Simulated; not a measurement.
# Mo2Rh: one candidate of a structure search, part 3 of 3

Aim: relax a trial structure of Mo2Rh and see where it ends.

DFT PBE, scalar-relativistic, plane waves, PAW.

### Step 4. Spin check on a coarse mesh

Input file input.yaml:

```yaml
crystal:
  lattice:
    - [5.004664407, 0.0, 0.0]
    - [-2.5023322035, 4.3341665139, 0.0]
    - [0.0, 0.0, 7.0818173864]
  atoms:
    - { symbol: Mo, position: [0.0, 0.0, 0.5], spin: 1.0 }
    - { symbol: Mo, position: [0.5101626726, 0.0, 0.0], spin: 1.0 }
    - { symbol: Mo, position: [0.0, 0.5101626726, 0.0], spin: 1.0 }
    - { symbol: Mo, position: [0.4898373274, 0.4898373274, 0.0], spin: 1.0 }
    - { symbol: Rh, position: [0.0, 0.0, 0.1827993502], spin: 1.0 }
    - { symbol: Rh, position: [0.0, 0.0, 0.8172006498], spin: 1.0 }
basis:
  ecutwfc: 420
kpoints:
  mp_grid: { grid: [6, 6, 4] }
hamiltonian:
  xc: pbe
scf:
  occupations: { method: gaussian, width: 0.1 }
  lower_state_search: "off"
output:
  forces: true
  stress: true
  eigenvalues: true
  populations: true
magnetization:
  spin_polarized: true
```

Run with:

```sh
$ dft run input.yaml --threads 1 --pin off --max-ram 2560MiB --backend cpu --events-out ev --progress --plain --runs-dir out
```

Log (excerpt; [...] marks lines left out):

```text
[...]
SCF converged after 20 iterations
Magnetization: 2.2139 μB (46.1070 up, 43.8930 down)
Absolute magnetization: 2.9615 μB (∫|ρ↑−ρ↓|, with the PAW one-centre terms)
Spin contamination: 0.2966 ħ² per cell (⟨S²⟩ above its minimum at these occupations)
[...]
       -0.000000       0.135781       0.000000
        0.000000       0.000000       2.445177
  P = ⅓ Tr σ = 0.9056 GPa (9.056 kbar)
--- Band table (eV; the first three rows and the last of 42) ---
[...]
--- Löwdin populations: 6 sites ---
  site symbol       q [e]    m [muB]
     0     Mo     13.6350     2.5827
     1     Mo     13.9768    -0.0632
     2     Mo     13.9768    -0.0632
     3     Mo     13.9768    -0.0632
     4     Rh     17.0099    -0.0976
     5     Rh     17.0099    -0.0976
  spilling = 0.004609 (of n_electrons = 90.000000)
```

It took 67 s on 1 thread of Arm Neoverse V2, shared host; peak memory 0.54 GiB.

Per atom:

| atom | moment in the atom's sphere (μB) | Löwdin electrons |
| --- | --- | --- |
| Mo1 | 1.47 | 13.63 |
| Mo2 | -0.03 | 13.98 |
| Mo3 | -0.03 | 13.98 |
| Mo4 | -0.03 | 13.98 |
| Rh5 | -0.08 | 17.01 |
| Rh6 | -0.08 | 17.01 |

The Löwdin counts miss 0.41 of the 90 electrons, which the atomic orbitals do not span, so they are no charges.

The same cell is solved with trial moments on Mo and Rh. The largest site moment that stays is 1.47 μB and the cell's total 2.21 μB. The workflow keeps spin only above 0.25 μB on a site, so spin is kept from here on.

### Step 5. Final relaxation

The end of the coarse run is made exact in the group found at a tolerance of 0.06 Å and reduced to its primitive cell.

Input file input.yaml:

```yaml
crystal:
  lattice:
    - [5.004664407, 0.0, 0.0]
    - [-2.5023322035, 4.3341665139, 0.0]
    - [0.0, 0.0, 7.0818173864]
  atoms:
    - { symbol: Mo, position: [0.0, 0.0, 0.5], spin: 1.62 }
    - { symbol: Mo, position: [0.5101626726, 0.0, 0.0] }
    - { symbol: Mo, position: [0.0, 0.5101626726, 0.0] }
    - { symbol: Mo, position: [0.4898373274, 0.4898373274, 0.0] }
    - { symbol: Rh, position: [0.0, 0.0, 0.1827993502] }
    - { symbol: Rh, position: [0.0, 0.0, 0.8172006498] }
basis:
  ecutwfc: 420
kpoints:
  mp_grid: { grid: [12, 12, 6] }
hamiltonian:
  xc: pbe
scf:
  occupations: { method: gaussian, width: 0.1 }
output:
  forces: true
  stress: true
  eigenvalues: true
  populations: true
magnetization:
  spin_polarized: true
relax:
  adjacent_minimum: "off"
  f_tol: 0.01
  max_steps: 80
  cell: { stress_tol: 0.05 }
```

Run with:

```sh
$ dft run input.yaml --threads 1 --pin off --max-ram 2560MiB --backend cpu --events-out ev --progress --plain --runs-dir out
```

Log:

```text
Warning: RAYON_NUM_THREADS=1 ignored (pool sized by the plan → 1); use --threads N
Engine: dft, aarch64-unknown-linux-gnu
Pseudopotentials: kind: paw
Pseudopotential: Mo, paw, valence charge 14, recommended cutoff 420 eV (normal), Mo.paw
Pseudopotential: Rh, paw, valence charge 17, recommended cutoff 420 eV (normal), Rh.paw
Functional definition: PBE
  parameter kappa = 0.804
  parameter beta = 0.06672455060314922
  exchange = pbe_x(kappa = kappa, mu = beta*pi^2/3)
  correlation = pbe_c(beta = beta)
Crystal: 6 atoms, lattice volume = 153.612 Å³
Basis set: ecut = 420 eV, 3077 PW (Γ), exchange–correlation on 72×72×96 points (8 copies of the dense FFT grid, shifted against one another)
Bands: 55, of which v1, the nominal top of the filled ones, is band 45 counted from 1 (44 counted from 0)
Symmetry: 12 space group operations
Space group: P-62m (ITA 189), of the structure as read, at distance tolerance 5.4e-5 Å
Magnetic group: BNS 189.221 (UNI 1451), of the structure as read, at distance tolerance 5.4e-5 Å
k-points: 76 of 864 (time reversal used)
Non-local potential: Mo, projectors of the file, l = 0: 3, l = 1: 2, l = 2: 2, l = 3: 1
Non-local potential: Rh, projectors of the file, l = 0: 3, l = 1: 2, l = 2: 2, l = 3: 1
PAW form: soft (Blöchl's): semilocal exchange-correlation on the pseudo side does not see the compensation charge
PAW one-centre angular grid: Mo, 590 points (default); XC on 64 Gauss nodes
PAW one-centre angular grid: Rh, 590 points (default); XC on 64 Gauss nodes
Initial density: superposition of atomic densities (chi_scale 0.1, normalization cell)
Starting moments: Σ|m| = 1.62 μB on 1 of 6 sites
Initial wavefunctions: pseudopotential atomic-orbital guess
Functional: x = pbe(κ = 0.804, μ = 0.2195149727645171), c = pbe(β = 0.06672455060314922)
SCF iter   1: F=—  HF=-32623.084465 eV  |F-HF|=—  |Δ(HF+E_count)|=         —  Δρ=3.63e-2 (↑3.58e-2 ↓3.63e-2)  dr2=1.63e1  dr2_m=9.32e-2  M=1.487 μB ∫|m|=1.857 μB  β_m=0.30  ethr=3.10e-3  ⟨swp⟩=5.7  Hψ=28986  notcnv=0
Mixer restart at iter 1: flushing history
preconditioner: auto → none  [metal: Δε(μ)=0.005 eV  Ē_g=4.297 eV  σ=0.100 eV  W_gap=0.03  n_scr=34 (ndim 8)  ℏωp=19.4 eV  f_vac=0.167  D(μ)=10.08/eV (n_scr^D=108)  sad-step TF]
SCF iter   2: F=—  HF=-32621.940001 eV  |F-HF|=—  |Δ(HF+E_count)|=    1.14e0  Δρ=2.70e-2 (↑2.47e-2 ↓2.70e-2)  dr2=8.90e0  dr2_m=6.80e-2  M=1.547 μB ∫|m|=1.875 μB  β_m=0.65  ethr=3.10e-3  ⟨swp⟩=2.4  Hψ=12791  notcnv=0  defer=427
SCF iter   3: F=—  HF=-32620.798113 eV  |F-HF|=—  |Δ(HF+E_count)|=    1.14e0  Δρ=2.36e-2 (↑2.36e-2 ↓1.81e-2)  dr2=1.06e1  dr2_m=7.38e-2  M=2.345 μB ∫|m|=2.450 μB  β_m=0.47  ethr=3.10e-3  ⟨swp⟩=3.2  Hψ=18505  notcnv=0  defer=472
SCF iter   4: F=—  HF=-32620.473639 eV  |F-HF|=—  |Δ(HF+E_count)|=   3.24e-1  Δρ=8.14e-3 (↑6.69e-3 ↓8.14e-3)  dr2=5.18e-1  dr2_m=2.03e-2  M=1.958 μB ∫|m|=2.297 μB  β_m=0.41  ethr=3.10e-3  ⟨swp⟩=2.5  Hψ=13946  notcnv=0  defer=425
SCF iter   5: F=—  HF=-32620.440289 eV  |F-HF|=—  |Δ(HF+E_count)|=   3.34e-2  Δρ=6.24e-3 (↑6.24e-3 ↓4.93e-3)  dr2=1.51e-1  dr2_m=2.24e-2  M=2.086 μB ∫|m|=2.415 μB  β_m=0.45  ethr=5.75e-4  ⟨swp⟩=2.2  Hψ=11487  notcnv=0  defer=433
SCF iter   6: F=—  HF=-32620.585284 eV  |F-HF|=—  |Δ(HF+E_count)|=         —  Δρ=9.34e-3 (↑9.34e-3 ↓6.50e-3)  dr2=5.42e-1  dr2_m=3.51e-2  M=2.235 μB ∫|m|=2.673 μB  β_m=0.45  ethr=1.68e-4  ⟨swp⟩=2.1  Hψ=13234  notcnv=0  defer=432
Mixer restart at iter 6: flushing history
SCF iter   7: F=—  HF=-32621.199595 eV  |F-HF|=—  |Δ(HF+E_count)|=   6.14e-1  Δρ=2.17e-2 (↑2.17e-2 ↓2.05e-2)  dr2=6.57e0  dr2_m=4.29e-2  M=2.553 μB ∫|m|=2.925 μB  β_m=0.25  ethr=1.68e-4  ⟨swp⟩=2.9  Hψ=18745  notcnv=0  defer=452  recentre
SCF iter   8: F=—  HF=-32620.586715 eV  |F-HF|=—  |Δ(HF+E_count)|=   6.13e-1  Δρ=5.30e-3 (↑5.30e-3 ↓4.77e-3)  dr2=2.44e-1  dr2_m=1.81e-2  M=2.234 μB ∫|m|=2.706 μB  β_m=0.25  ethr=1.68e-4  ⟨swp⟩=2.6  Hψ=17412  notcnv=0  defer=462
SCF iter   9: F=—  HF=-32620.567997 eV  |F-HF|=—  |Δ(HF+E_count)|=   1.87e-2  Δρ=4.54e-3 (↑4.54e-3 ↓2.29e-3)  dr2=3.80e-2  dr2_m=1.43e-2  M=2.332 μB ∫|m|=2.784 μB  β_m=0.15  ethr=1.68e-4  ⟨swp⟩=1.5  Hψ=10107  notcnv=0  defer=430
SCF iter  10: F=—  HF=-32620.578176 eV  |F-HF|=—  |Δ(HF+E_count)|=   1.02e-2  Δρ=2.02e-3 (↑2.02e-3 ↓1.52e-3)  dr2=1.64e-3  dr2_m=4.20e-3  M=2.328 μB ∫|m|=2.817 μB  β_m=0.25  ethr=4.22e-5  ⟨swp⟩=2.0  Hψ=10474  notcnv=0  defer=427
SCF iter  11: F=—  HF=-32620.582037 eV  |F-HF|=—  |Δ(HF+E_count)|=   3.86e-3  Δρ=4.96e-4 (↑4.96e-4 ↓3.88e-4)  dr2=9.99e-5  dr2_m=2.40e-4  M=2.344 μB ∫|m|=2.873 μB  β_m=0.40  ethr=1.82e-6  ⟨swp⟩=2.4  Hψ=15135  notcnv=0  defer=427
SCF iter  12: F=—  HF=-32620.582185 eV  |F-HF|=—  |Δ(HF+E_count)|=   1.47e-4  Δρ=2.17e-4 (↑1.94e-4 ↓2.17e-4)  dr2=6.42e-5  dr2_m=4.97e-5  M=2.345 μB ∫|m|=2.893 μB  β_m=0.53  ethr=1.11e-7  ⟨swp⟩=2.5  Hψ=15254  notcnv=0  defer=428
SCF iter  13: F=—  HF=-32620.582534 eV  |F-HF|=—  |Δ(HF+E_count)|=   3.49e-4  Δρ=8.89e-5 (↑8.89e-5 ↓6.16e-5)  dr2=9.04e-6  dr2_m=7.03e-6  M=2.345 μB ∫|m|=2.904 μB  β_m=0.55  ethr=7.14e-8  ⟨swp⟩=2.0  Hψ=13740  notcnv=0  defer=428
SCF iter  14: F=—  HF=-32620.582548 eV  |F-HF|=—  |Δ(HF+E_count)|=   1.40e-5  Δρ=2.92e-5 (↑2.15e-5 ↓2.92e-5)  dr2=1.61e-6  dr2_m=6.61e-7  M=2.344 μB ∫|m|=2.908 μB  β_m=0.63  ethr=1.00e-8  ⟨swp⟩=2.0  Hψ=13915  notcnv=0  defer=428
SCF iter  15: F=—  HF=-32620.582548 eV  |F-HF|=—  |Δ(HF+E_count)|=   7.75e-7  Δρ=9.06e-6 (↑9.06e-6 ↓8.33e-6)  dr2=8.70e-8  dr2_m=9.23e-8  M=2.344 μB ∫|m|=2.909 μB  β_m=0.75  ethr=1.78e-9  ⟨swp⟩=2.0  Hψ=11416  notcnv=0  defer=428
SCF iter  16: F=—  HF=-32620.582549 eV  |F-HF|=—  |Δ(HF+E_count)|=   1.45e-7  Δρ=3.68e-6 (↑3.34e-6 ↓3.68e-6)  dr2=9.02e-9  dr2_m=1.57e-8  M=2.343 μB ∫|m|=2.910 μB  β_m=0.88  ethr=9.67e-11  ⟨swp⟩=2.0  Hψ=14813  notcnv=0  defer=428
SCF iter  17: F=-32620.582549 eV  HF=-32620.582549 eV  |F-HF|=7.84e-8  |Δ(HF+E_count)|=   3.96e-8  Δρ=3.12e-6 (↑3.12e-6 ↓1.31e-6)  dr2=8.50e-8  dr2_m=2.89e-9  M=2.343 μB ∫|m|=2.910 μB  ethr=1.00e-11  ⟨swp⟩=8.5  Hψ=33620  notcnv=0
SCF 1 converged in 17 iterations: F = -32620.582549 eV  dr2 = 8.50e-8
relax step   1: F+E_penalty+E_count = -32620.58254852 eV  Δ(F+E_penalty+E_count) = +0.000e0 eV  max|allowed force component| = 5.581e-1 eV/Å  Δτ_max = 0.0000 Å  P = +0.863 GPa  Ω = 153.612 Å³  (17 SCF iters, dr2 threshold 1.00e-7 eV, accepted)
[... from here on, the SCF cycles and remarks between the steps are left out ...]
relax step   2: F+E_penalty+E_count = -32620.61530375 eV  Δ(F+E_penalty+E_count) = -3.276e-2 eV  max|allowed force component| = 1.338e-1 eV/Å  Δτ_max = 0.0158 Å  P = +0.147 GPa  Ω = 154.837 Å³  energy of the carried Pulay correction = -3.076e-4 eV  (11 SCF iters, dr2 threshold 6.00e-7 eV, accepted)
relax step   3: F+E_penalty+E_count = -32620.61968691 eV  Δ(F+E_penalty+E_count) = -4.383e-3 eV  max|allowed force component| = 2.904e-2 eV/Å  Δτ_max = 0.0137 Å  P = +0.182 GPa  Ω = 154.957 Å³  energy of the carried Pulay correction = -3.376e-4 eV  (11 SCF iters, dr2 threshold 6.00e-7 eV, accepted)
relax step   4: F+E_penalty+E_count = -32620.62018173 eV  Δ(F+E_penalty+E_count) = -4.948e-4 eV  max|allowed force component| = 1.387e-2 eV/Å  Δτ_max = 0.0100 Å  P = -0.177 GPa  Ω = 155.470 Å³  energy of the carried Pulay correction = -4.655e-4 eV  (10 SCF iters, dr2 threshold 1.02e-7 eV, accepted)
relax step   5: F+E_penalty+E_count = -32620.62064469 eV  Δ(F+E_penalty+E_count) = -4.630e-4 eV  max|allowed force component| = 1.393e-2 eV/Å  Δτ_max = 0.0106 Å  P = +0.015 GPa  Ω = 155.170 Å³  energy of the carried Pulay correction = -3.907e-4 eV  (10 SCF iters, dr2 threshold 1.07e-7 eV, accepted)
relax step   6: F+E_penalty+E_count = -32620.62065568 eV  Δ(F+E_penalty+E_count) = -1.099e-5 eV  max|allowed force component| = 1.201e-4 eV/Å  Δτ_max = 0.0007 Å  P = -0.000 GPa  Ω = 155.196 Å³  energy of the carried Pulay correction = -3.973e-4 eV  (9 SCF iters, dr2 threshold 1.21e-8 eV, accepted)
relax step   7: F+E_penalty+E_count = -32620.62115368 eV  Δ(F+E_penalty+E_count) = -4.980e-4 eV  max|allowed force component| = 4.144e-4 eV/Å  Δτ_max = 0.0000 Å  P = -0.002 GPa  Ω = 155.196 Å³  stress off target by 5.01e-3 GPa  SCF on the basis re-selected at this cell (its energy is not comparable with the rows above)  (12 SCF iters)
basis re-selected at this cell: Δ(F+E_penalty+E_count) = -4.980e-4 eV, ΔP = -0.001 GPa vs the last step (what re-selecting the basis moved, of the pressure what is left beyond the Pulay correction that the steps carried, after the strain that the cell walked since its last selection, with what the two solves' SCF thresholds leave and, on support functions, any second-order correction that the steps lacked; it is no measure of the basis error at this ecutwfc). The dense FFT grid was sized anew with the basis: this SCF ran on 36×36×50 points, the steps before it on 36×36×48, so part of this shift can come from that change (see relax.cell in the input reference). This SCF's stress stands 5.01e-3 GPa from its target on what of the cell is left free (relax.cell.stress_tol is 5.00e-2 GPa) and its largest allowed force component is 4.14e-4 eV/Å (relax.f_tol is 1.00e-2 eV/Å): within both
SCF converged after 12 iterations
Magnetization: 2.4749 μB (46.2375 up, 43.7625 down)
Absolute magnetization: 3.0859 μB (∫|ρ↑−ρ↓|, with the PAW one-centre terms)
Spin contamination: 0.2668 ħ² per cell (⟨S²⟩ above its minimum at these occupations)
Per-site moments (μB) at R_I (Å): [(1.6090836708586032, 0.9480130082057361), (-0.014624572569992186, 1.0294355385675305), (-0.014624572569991789, 1.0294355385675307), (-0.014624572569992155, 1.0294355385675305), (-0.08749218956265242, 0.9480130082057364), (-0.08749218956265244, 0.9480130082057361)]
Free energy (F): -32620.621154 eV
Harris-Foulkes:  -32620.621154 eV  (|F-HF|=4.00e-11)
Internal energy: -32620.582088 eV  (E = F + TS)
E sigma→0 (E₀):  -32620.601621 eV
Entropy (-TS):   -0.039065 eV (-6.511 meV/atom)
Fermi energy:    10.602497 eV
--- Per-component energies (eV) ---
  E_band       = -1344.927751
  E_kinetic    = 2911.496089
  E_local      = -14342.429110  (includes V_loc(G=0)·N_el)
  E_nonlocal   = 1294.246250
  E_hartree    = 5689.774057
  E_xc         = -1169.637375
  E_vxc        = -1461.961257  (∫ρ·V_xc dr)
  E_paw        = -19984.248722  (= ΣΔE_a)
  E_vpaw       = -1125.830040  (= ΣTr[D̂ρ^β])
  E_aug_tail   = 0.001941  (compensation charges beyond the density's cutoff)
  E_ewald      = -7019.785218
  E_smearing   = -0.039065  (= −TS)
  E_closure    = -0.000000  (closes the sum)
  Σ components = -32620.621154   (vs F -32620.621154, Δ=0.00e0)
--- Forces (eV/Å), atoms counted from 1 ---
  atom   1  Mo     0.00000000     0.00000000    -0.00000000
  atom   2  Mo    -0.00010273    -0.00000000    -0.00000000
  atom   3  Mo     0.00005136    -0.00008896    -0.00000000
  atom   4  Mo     0.00005136     0.00008896     0.00000000
  atom   5  Rh    -0.00000000    -0.00000000    -0.00041443
  atom   6  Rh    -0.00000000     0.00000000     0.00041443
  max |Σ_I F_I| component: 1.39e-17 eV/Å
--- Stress (GPa, compression-positive) ---
       -0.005011      -0.000000      -0.000000
       -0.000000      -0.005011      -0.000000
       -0.000000      -0.000000       0.004558
  P = ⅓ Tr σ = -0.0018 GPa (-0.018 kbar)
--- Band table (eV; the first three rows and the last of 152) ---
  k-point 0 ↑: bands = ["-67.7598", "-67.7296", "-51.0014", "-50.4855", "-50.0406", "-50.0406", "-36.1099", "-35.8905", "-35.5270", "-35.5270", "-35.4920", "-35.4920", "-25.8831", "-25.2120", "-25.2120", "-25.1206", "-24.9674", "-24.9674", "-24.5061", "-24.1389", "-24.1389", "-23.6518", "-23.2813", "-23.2813", "4.4137", "5.2147", "6.1405", "6.2940", "6.2940", "7.0316", "7.3811", "7.3811", "7.4251", "7.4251", "7.9358", "8.4274", "8.4632", "8.4632", "8.7798", "8.7798", "8.7898", "8.7898", "9.8579", "9.8579", "9.9548", "10.7789", "12.0800", "12.0800", "12.1550", "12.1550", "12.4715", "12.8228", "13.8141", "13.8141", "13.8977"]
[... 3 lines left out ...]
--- Relaxed structure (6 steps of the walk, 6 accepted, 1 SCFs on fresh bases) ---
  F+E_penalty+E_count = -32620.62115368 eV   max|allowed force component| = 4.144e-4 eV/Å   (the final SCF, on the basis selected at the relaxed cell)
  cell:  # Å, volume = 155.1961 Å³
    - [4.991202603018573, 6.464025259204358e-33, 1.6834961376930146e-33]
    - [-2.4956013015092866, 4.3225082496491005, 1.0489400540649727e-18]
    - [2.3822201147284804e-33, 1.7139170561085452e-18, 7.1934919780062]
  atoms:
    - { symbol: Mo, position: [1.7958453107713848e-19, 6.670730771486905e-20, 0.5] }
    - { symbol: Mo, position: [0.5000165654502516, 6.670730771486869e-20, -6.37902505181529e-22] }
    - { symbol: Mo, position: [5.551115123125783e-17, 0.5000165654502517, -1.155377077494343e-19] }
    - { symbol: Mo, position: [0.4999834345497484, 0.4999834345497484, 1.1426190273907117e-19] }
    - { symbol: Rh, position: [1.4505061517997563e-19, -2.3605240794566106e-21, 0.1805149209517828] }
    - { symbol: Rh, position: [2.1411844697430155e-19, 1.3577513950919507e-19, 0.8194850790482171] }
--- Löwdin populations: 6 sites ---
  site symbol       q [e]    m [muB]
     0     Mo     13.6398     2.7596
     1     Mo     13.9648    -0.0330
     2     Mo     13.9648    -0.0330
     3     Mo     13.9648    -0.0330
     4     Rh     17.0296    -0.1034
     5     Rh     17.0296    -0.1034
  spilling = 0.004520 (of n_electrons = 90.000000)
```

Wall time 22 min (1 thread of Arm Neoverse V2, shared host); peak memory 1.2 GiB.

Step by step:

```csv
step,E - E(step 1) (eV/cell),largest force component (eV/Å),pressure (GPa),volume (Å³)
1,0.0000,0.5581,0.86,153.61
2,-0.0328,0.1338,0.15,154.84
3,-0.0371,0.0290,0.18,154.96
4,-0.0376,0.0139,-0.18,155.47
5,-0.0381,0.0139,0.02,155.17
6,-0.0381,0.0001,0.00,155.20
7,-0.0386,0.0004,0.00,155.20
```

Step 1 is the start. Step 7 repeats the geometry before it on a plane-wave basis chosen anew for that cell, so its energy need not be comparable with the rows above.

|  | before | after | change |
| --- | --- | --- | --- |
| a (Å) | 5.005 | 4.991 | -0.3 % |
| b (Å) | 5.005 | 4.991 | -0.3 % |
| c (Å) | 7.082 | 7.193 | +1.6 % |
| volume (Å³/atom) | 25.60 | 25.87 | +1.0 % |
| shortest distance (Å) | 2.246 | 2.298 | +2.3 % |
| space group (0.01 Å) | P-62m | P6/mmm | changed |

By site:

| atom | moment in the atom's sphere (μB) | Löwdin electrons |
| --- | --- | --- |
| Mo1 | 1.61 | 13.64 |
| Mo2 | -0.01 | 13.96 |
| Mo3 | -0.01 | 13.96 |
| Mo4 | -0.01 | 13.96 |
| Rh5 | -0.09 | 17.03 |
| Rh6 | -0.09 | 17.03 |

The Löwdin counts miss 0.41 of the 90 electrons, which the atomic orbitals do not span, so they are no charges.

### Step 6. A further run, with the input changed

Input file input.yaml:

```yaml
crystal:
  lattice:
    - [4.991202603, 0.0, 0.0]
    - [-2.4956013015, 4.3225082496, 0.0]
    - [0.0, 0.0, 7.193491978]
  atoms:
    - { symbol: Mo, position: [0.0, 0.0, 0.5], spin: 1.62 }
    - { symbol: Mo, position: [0.5000165655, 0.0, 0.0] }
    - { symbol: Mo, position: [0.0, 0.5000165655, 0.0] }
    - { symbol: Mo, position: [0.4999834345, 0.4999834345, 0.0] }
    - { symbol: Rh, position: [0.0, 0.0, 0.180514921] }
    - { symbol: Rh, position: [0.0, 0.0, 0.819485079] }
basis:
  ecutwfc: 30
kpoints:
  mp_grid: { grid: [12, 12, 6] }
hamiltonian:
  xc: pbe
scf:
  occupations: { method: gaussian, width: 0.1 }
  max_iter: 50
output:
  forces: true
  eigenvalues: true
  stress: true
magnetization:
  spin_polarized: true
```

Run with:

```sh
$ dft run input.yaml --threads 1 --pin off --max-ram 2560MiB --backend cpu --events-out ev --progress --plain --runs-dir out
```

Log (excerpt; [...] marks lines left out):

```text
Warning: basis.ecutwfc = 30 eV is below the records' recommended 420 eV, and the density's cutoff is lower with it unless basis.ecutrho_ratio is high enough to keep the records' density cutoff: compare with a run at a higher cutoff
Warning: RAYON_NUM_THREADS=1 ignored (pool sized by the plan → 1); use --threads N
[...]
Pseudopotentials: kind: paw
Pseudopotential: Mo, paw, valence charge 14, recommended cutoff 420 eV (normal), Mo.paw
Pseudopotential: Rh, paw, valence charge 17, recommended cutoff 420 eV (normal), Rh.paw
Functional definition: PBE
[...]
Crystal: 6 atoms, lattice volume = 155.196 Å³
[...]
WARN: the starting moments were not kept: the SCF closed with an absolute magnetisation of 3.8e-7 μB, where they sum to 1.62 μB in size (1 site). That is at most 0.1 of that sum. Measured as dr2_m measures the in/out step, that magnetisation stands 7.3e-15 eV from none, at or under the [...]
Free energy (F): -27226.961483 eV
[...]
E sigma→0 (E₀):  -27226.957029 eV
Entropy (-TS):   -0.008907 eV (-1.485 meV/atom)
Fermi energy:    65.305924 eV
[...]
--- Forces (eV/Å), atoms counted from 1 ---
  atom   1  Mo     0.00000000    -0.00000000    -0.00000000
  atom   2  Mo    -0.03281413    -0.00000000     0.00000000
  atom   3  Mo     0.01640706    -0.02841787    -0.00000000
  atom   4  Mo     0.01640706     0.02841787    -0.00000000
  atom   5  Rh    -0.00000000     0.00000000   569.14736363
  atom   6  Rh     0.00000000    -0.00000000  -569.14736363
[...]
--- Stress (GPa, compression-positive) ---
    -1660.153184      -0.000000       0.000000
       -0.000000   -1660.153184      -0.000000
        0.000000      -0.000000   -3027.879003
  P = ⅓ Tr σ = -2116.0618 GPa (-21160.618 kbar)
--- Band table (eV; the first three rows and the last of 152) ---
[...]
```

It took 34 s on 1 thread of Arm Neoverse V2, shared host; peak memory 0.39 GiB.

### Step 7. Checking the result

The program finished normally, with warnings (cutoff below recommended, seeded moment not kept). It gives a pressure of -2116 GPa and a largest force of 569.1 eV/Å, far from the sound run.

In the input, basis.ecutwfc is 30. The cutoff lies far under what these potentials need. The potentials' recommended cutoff is 420 eV.

The way back: set basis.ecutwfc to 420.

| run | ending | energy change | pressure (GPa) | gap (eV) | abs. moment (μB) | force (eV/Å) | cycles | time |
| --- | --- | --- | --- | --- | --- | --- | --- | --- |
| step 5 | converged | 0 | 0.0 | 0.00 | 3.09 | 0.00 | - | 22 min |
| altered | converged | +898.94 eV/atom | -2116.1 | 0.00 | 0.00 | 569.15 | 19 | 34 s |

Changing the cutoff moves the energy by +898.94 eV/atom, and the pressure goes from 0.0 to -2116.1 GPa, the absolute moment goes from 3.09 to 0.00 μB and the largest force goes from 0.00 to 569.15 eV/Å. The lower cutoff gives the higher energy: the smaller basis describes the state less well. The log warns that the cutoff is under what these potentials recommend, so the shift is basis error.

### Step 8. What came out

This closing draws on all 3 parts. Changes of volume or cell count from the first structure of part 1.

| quantity | value |
| --- | --- |
| symmetry at the end (tolerance 0.05 Å) | space group P6/mmm (No. 191) |
| conventional cell | a = 4.991 Å, b = 4.991 Å, c = 7.193 Å, α = 90.00°, β = 90.00°, γ = 120.00° |
| volume | 25.87 Å³/atom |
| energy over the elements | +1.55 eV/atom |
| gap on the mesh | none (metal) |
| total moment | 2.47 μB/cell |

What this shows: The symmetry goes from space group P-62m (No. 189) to space group P6/mmm (No. 191), and the volume per atom grows by 31.1 % from the first guess. The formation energy is positive, so the separate elements lie lower. No finished test with a distortion of lower symmetry is shown, so the end may be a saddle point. Other magnetic orders were not searched.
